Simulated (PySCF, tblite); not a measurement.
# C₄H₁₂Si: bond homolysis

Wanted: bond homolysis for C₄H₁₂Si (`CC[SiH2]CC`).

Computed with tblite 0.8.0 and PySCF 2.14.0 and routines of our own; the level stands in each step. Atoms count from 0.

### 1 The system as given

17 atoms, charge 0, multiplicity 1; geometry from: start built from the parent or by distance geometry.

### 2 Geometry optimisation with GFN2-xTB

The job: settings as JSON, then the geometry in Å.

```
{"job": {"kind": "relax", "xc": "GFN2-xTB", "basis": "xTB"}, "charge": 0, "multiplicity": 1}
C      2.883100     0.044900    -0.006500
C      1.505100    -0.623800     0.139500
Si     0.040400     0.484700     0.021600
C     -1.570100    -0.460400     0.218800
C     -2.851700     0.339000     0.152500
H      3.007500     0.822800     0.750900
H      2.960000     0.528400    -0.996800
H      3.686000    -0.672600     0.103200
H      1.496300    -1.131500     1.140200
H      1.419500    -1.426800    -0.585100
H      0.016100     1.140400    -1.322800
H      0.094500     1.547400     1.053400
H     -1.610300    -1.267200    -0.498400
H     -1.533300    -0.971900     1.208000
H     -2.949000     0.840800    -0.838300
H     -2.889000     1.127700     0.927700
H     -3.719400    -0.297800     0.285400
```

Started as:

```
OMP_NUM_THREADS=1 python redox_run.py task.json out
```

The driver reads the jobs from task.json and runs them one after another.

The log of the run:

```text
step      E/eV     max force
  0    -446.10207    2.032
  1    -446.21120    0.548
  2    -446.21893    0.188
  3    -446.22314    0.169
  4    -446.22585    0.153
  5    -446.22791    0.112
  6    -446.22874    0.058
  7    -446.22935    0.071
  8    -446.23006    0.095
  9    -446.23086    0.098
 10    -446.23150    0.066
 11    -446.23194    0.044
 12    -446.23229    0.057
 13    -446.23262    0.059
 14    -446.23286    0.040
 15    -446.23302    0.028
 16    -446.23317    0.037
 17    -446.23335    0.052
 18    -446.23354    0.044
 19    -446.23371    0.029
 20    -446.23386    0.022
 21    -446.23397    0.034
 22    -446.23406    0.033
 23    -446.23412    0.018
 24    -446.23417    0.016
 25    -446.23422    0.015
 26    -446.23426    0.015
 27    -446.23429    0.012
 28    -446.23432    0.015
 29    -446.23436    0.022
 30    -446.23442    0.030
 31    -446.23449    0.026
 32    -446.23456    0.021
 33    -446.23462    0.024
 34    -446.23470    0.026
 35    -446.23479    0.029
 36    -446.23490    0.025
 37    -446.23498    0.018
 38    -446.23504    0.017
 39    -446.23508    0.025
 40    -446.23513    0.021
 41    -446.23516    0.010
 42    -446.23517    0.005
```

Relaxation path: (not every step is listed)

```csv
step,energy from step 0 (eV),largest force (eV/Å)
0,0.0000,2.0315
1,-0.1091,0.5478
2,-0.1169,0.1878
3,-0.1211,0.1687
4,-0.1238,0.1528
5,-0.1258,0.1124
6,-0.1267,0.0582
7,-0.1273,0.0709
8,-0.1280,0.0954
10,-0.1294,0.0658
12,-0.1302,0.0567
14,-0.1308,0.0399
16,-0.1311,0.0367
18,-0.1315,0.0445
20,-0.1318,0.0223
22,-0.1320,0.0326
24,-0.1321,0.0158
26,-0.1322,0.0153
28,-0.1322,0.0154
30,-0.1323,0.0296
32,-0.1325,0.0215
34,-0.1326,0.0258
36,-0.1328,0.0248
37,-0.1329,0.0184
38,-0.1330,0.0169
39,-0.1330,0.0247
40,-0.1331,0.0214
41,-0.1331,0.0100
42,-0.1331,0.0051
```

Close pairs (by a distance rule), those that changed most:

```csv
bond,before (Å),after (Å),change (Å)
C1–Si2,1.841,1.903,+0.062
C1–H8,1.122,1.092,-0.031
C4–H14,1.115,1.087,-0.028
Si2–H10,1.496,1.471,-0.025
Si2–C3,1.878,1.903,+0.025
C3–H13,1.114,1.092,-0.023
C4–H15,1.107,1.087,-0.019
C0–H6,1.105,1.087,-0.017
```

The next job starts from the end point, and lists it.

### 3 Infrared spectrum with GFN2-xTB

The job: settings as JSON, then the geometry in Å.

```
{"job": {"kind": "ir", "xc": "GFN2-xTB", "basis": "xTB"}, "charge": 0, "multiplicity": 1}
C      2.846841     0.068172    -0.008892
C      1.522859    -0.665160     0.164163
Si     0.022137     0.494906     0.014620
C     -1.579444    -0.506555     0.243761
C     -2.828039     0.360174     0.144300
H      2.956539     0.842768     0.746534
H      2.894938     0.543110    -0.985968
H      3.689844    -0.616013     0.079237
H      1.517092    -1.159581     1.137409
H      1.458455    -1.458630    -0.582844
H      0.022150     1.136184    -1.308837
H      0.101460     1.540822     1.045361
H     -1.638710    -1.297596    -0.506112
H     -1.572727    -1.005349     1.214718
H     -2.880849     0.843916    -0.828101
H     -2.815617     1.136848     0.905206
H     -3.730924    -0.233957     0.278741
```

The log of the run:

```text
mode    cm-1     km/mol
  1      53.4      0.00
  2      63.4      0.00
  3     110.4      0.39
  4     221.6      0.56
  5     228.0      0.02
  6     268.6      3.05
  7     294.7      0.05
  8     447.3     42.30
  9     568.6      0.00
 10     691.1     35.29
 11     703.1     98.43
 12     722.3      0.01
 13     746.9    246.20
 14     750.3    109.77
 15     787.8    237.31
 16     975.3      0.02
 17     984.0     26.25
 18    1018.4     18.44
 19    1024.1      3.52
 20    1076.6     30.46
 21    1085.4      0.22
 22    1239.6      0.00
 23    1247.4      6.41
 24    1291.7      8.02
 25    1293.5      0.41
 26    1420.1      0.01
 27    1420.9      0.19
 28    1482.8      1.43
 29    1485.8      0.31
 30    1513.6      0.56
 31    1514.1      1.27
 32    1514.4      0.41
 33    1514.5      5.85
 34    2195.6    463.60
 35    2206.7    164.76
 36    2962.5      0.64
 37    2966.5     91.88
 38    2977.0     18.53
 39    2981.4     43.95
 40    3008.6     63.49
 41    3010.0     51.59
 42    3029.9     44.04
 43    3031.2     72.44
 44    3036.8     20.15
 45    3038.9     45.83
ZPE 384.029  H(298)-E 408.717  G(298)-E 302.076 kJ/mol  S 357.67 J/(mol K)
```

Which atoms move in the most intense modes:

| cm⁻¹ | km/mol | atoms |
| --- | --- | --- |
| 703 | 98.4 | H10 34 %, H11 34 %, C1 11 %, C3 10 % |
| 747 | 246.2 | Si2 46 % |
| 750 | 109.8 | H8 13 %, H9 13 %, H12 13 %, H13 13 % |
| 788 | 237.3 | H11 46 %, H10 46 % |
| 2196 | 463.6 | H10 49 %, H11 46 % |
| 2207 | 164.8 | H11 50 %, H10 47 % |
| 2966 | 91.9 | H13 27 %, H12 26 %, H9 19 %, H8 18 % |
| 3031 | 72.4 | H15 45 %, H14 44 % |

### 4 Relaxing the molecule at PBE0-D3(BJ)/def2-SVP

The job, as its differences from that of step 3:

```diff
@@ -1,2 +1,2 @@
-{"job": {"kind": "ir", "xc": "GFN2-xTB", "basis": "xTB"}, "charge": 0, "multiplicity": 1}
+{"job": {"xc": "PBE0", "basis": "def2-SVP", "d3": "d3bj", "grid": 1, "kind": "geom"}, "charge": 0, "multiplicity": 1}
 C      2.846841     0.068172    -0.008892
```

The log of the run:

```text
step   0  E = -448.62983494  max force = 0.027718
step   1  E = -448.63270310  max force = 0.004796
step   2  E = -448.63293139  max force = 0.000711
step   3  E = -448.63295294  max force = 0.000341
step   4  E = -448.63295733  max force = 0.000087
optimisation converged
```

Wall time 27 s (1 thread of Arm Neoverse V2, shared host).

The steps of the relaxation:

```csv
step,energy from step 0 (eV),largest force component (eV/Å)
0,0.0000,1.4253
1,-0.0780,0.2466
2,-0.0843,0.0366
3,-0.0848,0.0175
4,-0.0850,0.0045
```

Distances of close pairs at the start and the end, largest changes first:

| bond | before (Å) | after (Å) | change (Å) |
| --- | --- | --- | --- |
| Si2–H11 | 1.471 | 1.501 | +0.030 |
| Si2–H10 | 1.471 | 1.501 | +0.030 |
| Si2–C3 | 1.903 | 1.887 | -0.015 |
| C1–Si2 | 1.903 | 1.888 | -0.015 |
| C4–H15 | 1.087 | 1.102 | +0.014 |
| C4–H14 | 1.087 | 1.102 | +0.014 |
| C0–H6 | 1.087 | 1.102 | +0.014 |
| C0–H5 | 1.088 | 1.102 | +0.014 |

The final coordinates are the input of the step that follows.

```csv
at the end point,value
point group (found at 0.08 Å tolerance),C2v
"rotational constants (GHz, main isotopes)","13.286, 1.500, 1.417"
dipole moment (D),0.86
```

### 5 Single point (C₄H₁₂Si): M06-2X/def2-TZVP

Geometry: PBE0-D3(BJ)/def2-SVP.

The job: settings as JSON, then the geometry in Å.

```
{"job": {"kind": "sp", "xc": "M06-2X", "basis": "def2-TZVP", "grid": 3}, "charge": 0, "multiplicity": 1}
C      2.866972     0.082545    -0.004357
C      1.536846    -0.646011     0.166512
Si     0.017906     0.465449     0.021676
C     -1.584850    -0.506175     0.244300
C     -2.851553     0.338386     0.135435
H      2.996205     0.871127     0.753986
H      2.938303     0.567574    -0.990939
H      3.724899    -0.602406     0.086244
H      1.494483    -1.148030     1.149263
H      1.437727    -1.450079    -0.584093
H      0.014169     1.135308    -1.321594
H      0.092394     1.551860     1.054739
H     -1.594886    -1.315181    -0.507495
H     -1.540050    -1.010972     1.225507
H     -2.927040     0.829028    -0.848065
H     -2.872578     1.134625     0.896550
H     -3.761993    -0.266946     0.269904
```

The log of the run:

```text
coarse grid: 56800 points
cycle   1  E = -449.0737631672  dE =  2.101e-01  |g| = 3.333e-01  |ddm| = 2.637e+00
cycle   2  E = -449.0858655757  dE = -1.210e-02  |g| = 2.593e-01  |ddm| = 4.156e-01
cycle   3  E = -449.1026532872  dE = -1.679e-02  |g| = 3.838e-02  |ddm| = 1.935e-01
cycle   4  E = -449.1030457823  dE = -3.925e-04  |g| = 5.835e-03  |ddm| = 3.655e-02
cycle   5  E = -449.1030526487  dE = -6.866e-06  |g| = 2.250e-03  |ddm| = 5.472e-03
final grid: 193352 points
cycle   6  E = -449.1039372008  dE = -1.201e-05  |g| = 2.578e-03  |ddm| = 1.623e-02
cycle   7  E = -449.1039376683  dE = -4.675e-07  |g| = 2.175e-03  |ddm| = 2.910e-03
cycle   8  E = -449.1039387394  dE = -1.071e-06  |g| = 1.957e-04  |ddm| = 1.222e-03
cycle   9  E = -449.1039387495  dE = -1.013e-08  |g| = 6.439e-05  |ddm| = 2.135e-04
cycle  10  E = -449.1039387508  dE = -1.299e-09  |g| = 1.486e-05  |ddm| = 8.520e-05
converged SCF energy = -449.1039387508
```

Run time: 24 s. Hardware: 1 thread of Arm Neoverse V2, shared host; peak memory 0.95 GiB.

### 6 Relaxing the molecule with GFN2-xTB

This step treats C₃H₉Si radical, labelled `[CH2][SiH2]CC` (the label fixes atoms and charge, not where charge and spin sit).

The job: settings as JSON, then the geometry in Å.

```
{"job": {"kind": "relax", "xc": "GFN2-xTB", "basis": "xTB"}, "charge": 0, "multiplicity": 2}
C      1.553100    -0.652100     0.161200
Si     0.007200     0.474100    -0.001300
C     -1.567400    -0.513800     0.247500
C     -2.854000     0.353000     0.114800
H      1.491300    -1.151900     1.160600
H      1.426700    -1.451800    -0.592900
H      0.014600     1.141100    -1.332600
H      0.103800     1.560900     1.059800
H     -1.585900    -1.322000    -0.508700
H     -1.549400    -1.013700     1.230800
H     -2.934000     0.825100    -0.854900
H     -2.881000     1.127900     0.896400
H     -3.773200    -0.264600     0.286500
```

The log of the run:

```text
step      E/eV     max force
  0    -343.39066    2.880
  1    -343.61814    2.075
  2    -343.77216    0.931
  3    -343.82076    0.849
  4    -343.88400    0.789
  5    -343.91270    0.439
  6    -343.92263    0.302
  7    -343.92718    0.192
  8    -343.92969    0.134
  9    -343.93194    0.147
 10    -343.93489    0.190
 11    -343.93884    0.225
 12    -343.94348    0.200
 13    -343.94799    0.179
 14    -343.95155    0.185
 15    -343.95435    0.159
 16    -343.95723    0.133
 17    -343.96016    0.125
 18    -343.96273    0.131
 19    -343.96476    0.116
 20    -343.96649    0.145
 21    -343.96837    0.163
 22    -343.97047    0.130
 23    -343.97220    0.098
 24    -343.97320    0.068
 25    -343.97379    0.064
 26    -343.97432    0.066
 27    -343.97488    0.068
 28    -343.97535    0.041
 29    -343.97560    0.041
 30    -343.97601    0.061
 31    -343.97659    0.093
 32    -343.97732    0.104
 33    -343.97790    0.065
 34    -343.97825    0.047
 35    -343.97854    0.048
 36    -343.97891    0.074
 37    -343.97925    0.070
 38    -343.97943    0.033
 39    -343.97950    0.017
 40    -343.97954    0.022
 41    -343.97958    0.020
 42    -343.97960    0.011
 43    -343.97960    0.004
```

Relaxation path: (not every step is listed)

```
step  energy from step 0 (eV)  largest force (eV/Å)
   0                   0.0000                2.8797
   1                  -0.2275                2.0749
   2                  -0.3815                0.9310
   3                  -0.4301                0.8493
   4                  -0.4933                0.7893
   5                  -0.5220                0.4393
   6                  -0.5320                0.3019
   7                  -0.5365                0.1917
   8                  -0.5390                0.1343
  11                  -0.5482                0.2248
  14                  -0.5609                0.1847
  17                  -0.5695                0.1254
  20                  -0.5758                0.1451
  23                  -0.5815                0.0984
  26                  -0.5837                0.0659
  29                  -0.5849                0.0406
  32                  -0.5867                0.1040
  35                  -0.5879                0.0483
  38                  -0.5888                0.0332
  39                  -0.5888                0.0173
  40                  -0.5889                0.0221
  41                  -0.5889                0.0200
  42                  -0.5889                0.0110
  43                  -0.5889                0.0037
```

Close pairs (by a distance rule), those that changed most:

```csv
bond,before (Å),after (Å),change (Å)
C0–Si1,1.920,1.839,-0.081
Si1–H7,1.522,1.469,-0.053
Si1–C2,1.875,1.922,+0.046
C0–H4,1.119,1.076,-0.044
C2–C3,1.557,1.522,-0.035
C0–H5,1.106,1.076,-0.031
C3–H12,1.121,1.090,-0.031
Si1–H6,1.489,1.469,-0.020
```

The final coordinates are the input of the step that follows.

### 7 Infrared spectrum with GFN2-xTB

The job: settings as JSON, then the geometry in Å.

```
{"job": {"kind": "ir", "xc": "GFN2-xTB", "basis": "xTB"}, "charge": 0, "multiplicity": 2}
C      1.388715    -0.782551     0.190772
Si    -0.014668     0.394913     0.031147
C     -1.683148    -0.532578     0.251141
C     -2.885173     0.391868     0.124949
H      1.853897    -1.009330     1.133661
H      1.791936    -1.324889    -0.645987
H     -0.025152     1.010662    -1.302634
H      0.056824     1.429374     1.071846
H     -1.758346    -1.325523    -0.494309
H     -1.701854    -1.018275     1.227808
H     -2.906289     0.864716    -0.854719
H     -2.849867     1.175456     0.878901
H     -3.815077    -0.161611     0.254607
```

The log of the run:

```text
mode    cm-1     km/mol
  1      21.0      0.43
  2      65.9      0.03
  3     153.6      1.08
  4     223.2      0.39
  5     280.7      2.56
  6     442.7     48.43
  7     509.3     52.84
  8     572.3      0.70
  9     669.0     83.61
 10     695.7    126.33
 11     722.6      4.39
 12     753.9    108.08
 13     772.4    182.63
 14     849.3     52.77
 15     978.9     11.04
 16    1016.5     15.64
 17    1077.0      3.31
 18    1242.4      2.63
 19    1269.9     21.49
 20    1395.2      0.29
 21    1417.5      0.55
 22    1484.4      1.66
 23    1509.5      0.70
 24    1510.9      3.29
 25    2198.3    472.94
 26    2206.7    158.15
 27    2972.8     45.57
 28    2985.0     17.82
 29    3001.6     57.08
 30    3025.2     59.13
 31    3031.4     28.81
 32    3096.9      7.69
 33    3136.6     31.76
ZPE 270.885  H(298)-E 293.184  G(298)-E 189.007 kJ/mol  S 349.41 J/(mol K)
```

Which atoms move in the most intense modes:

```
cm⁻¹  km/mol                               atoms
 669    83.6                   C2 40 %, Si1 33 %
 696   126.3                    H6 43 %, H7 43 %
 754   108.1  H9 16 %, H8 16 %, H4 13 %, H5 13 %
 772   182.6                    H6 46 %, H7 46 %
2198   472.9                    H7 49 %, H6 47 %
2207   158.2                    H6 50 %, H7 48 %
3002    57.1                            H12 83 %
3025    59.1                  H10 47 %, H11 42 %
```

### 8 Geometry optimisation at PBE0-D3(BJ)/def2-SVP

This step treats C₃H₉Si radical, labelled `[CH2][SiH2]CC` (the label fixes atoms and charge, not where charge and spin sit).

The job, as its differences from that of step 7:

```diff
@@ -1,2 +1,2 @@
-{"job": {"kind": "ir", "xc": "GFN2-xTB", "basis": "xTB"}, "charge": 0, "multiplicity": 2}
+{"job": {"xc": "PBE0", "basis": "def2-SVP", "d3": "d3bj", "grid": 1, "kind": "geom"}, "charge": 0, "multiplicity": 2}
 C      1.388715    -0.782551     0.190772
```

The log of the run:

```text
step   0  E = -408.72555471  max force = 0.018242
step   1  E = -408.72798510  max force = 0.004235
step   2  E = -408.72808589  max force = 0.000916
step   3  E = -408.72809536  max force = 0.000163
optimisation converged
```

It took 19 s on 1 thread of Arm Neoverse V2, shared host.

Along the way:

```csv
step,energy from step 0 (eV),largest force component (eV/Å)
0,0.0000,0.9380
1,-0.0661,0.2178
2,-0.0689,0.0471
3,-0.0691,0.0084
```

Distances of close pairs at the start and the end, largest changes first:

```csv
bond,before (Å),after (Å),change (Å)
Si1–H7,1.469,1.499,+0.030
Si1–H6,1.469,1.499,+0.030
Si1–C2,1.922,1.894,-0.028
C0–H4,1.076,1.096,+0.020
C0–H5,1.076,1.096,+0.020
C0–Si1,1.839,1.853,+0.015
C3–H11,1.088,1.102,+0.014
C3–H10,1.088,1.102,+0.014
```

The end geometry stands in the next job.

```csv
at the end point,value
point group (found at 0.08 Å tolerance),Cs
"rotational constants (GHz, main isotopes)","15.738, 2.758, 2.531"
dipole moment (D),0.84
⟨S²⟩,0.754
```

(Continued in part 2 of 4.)
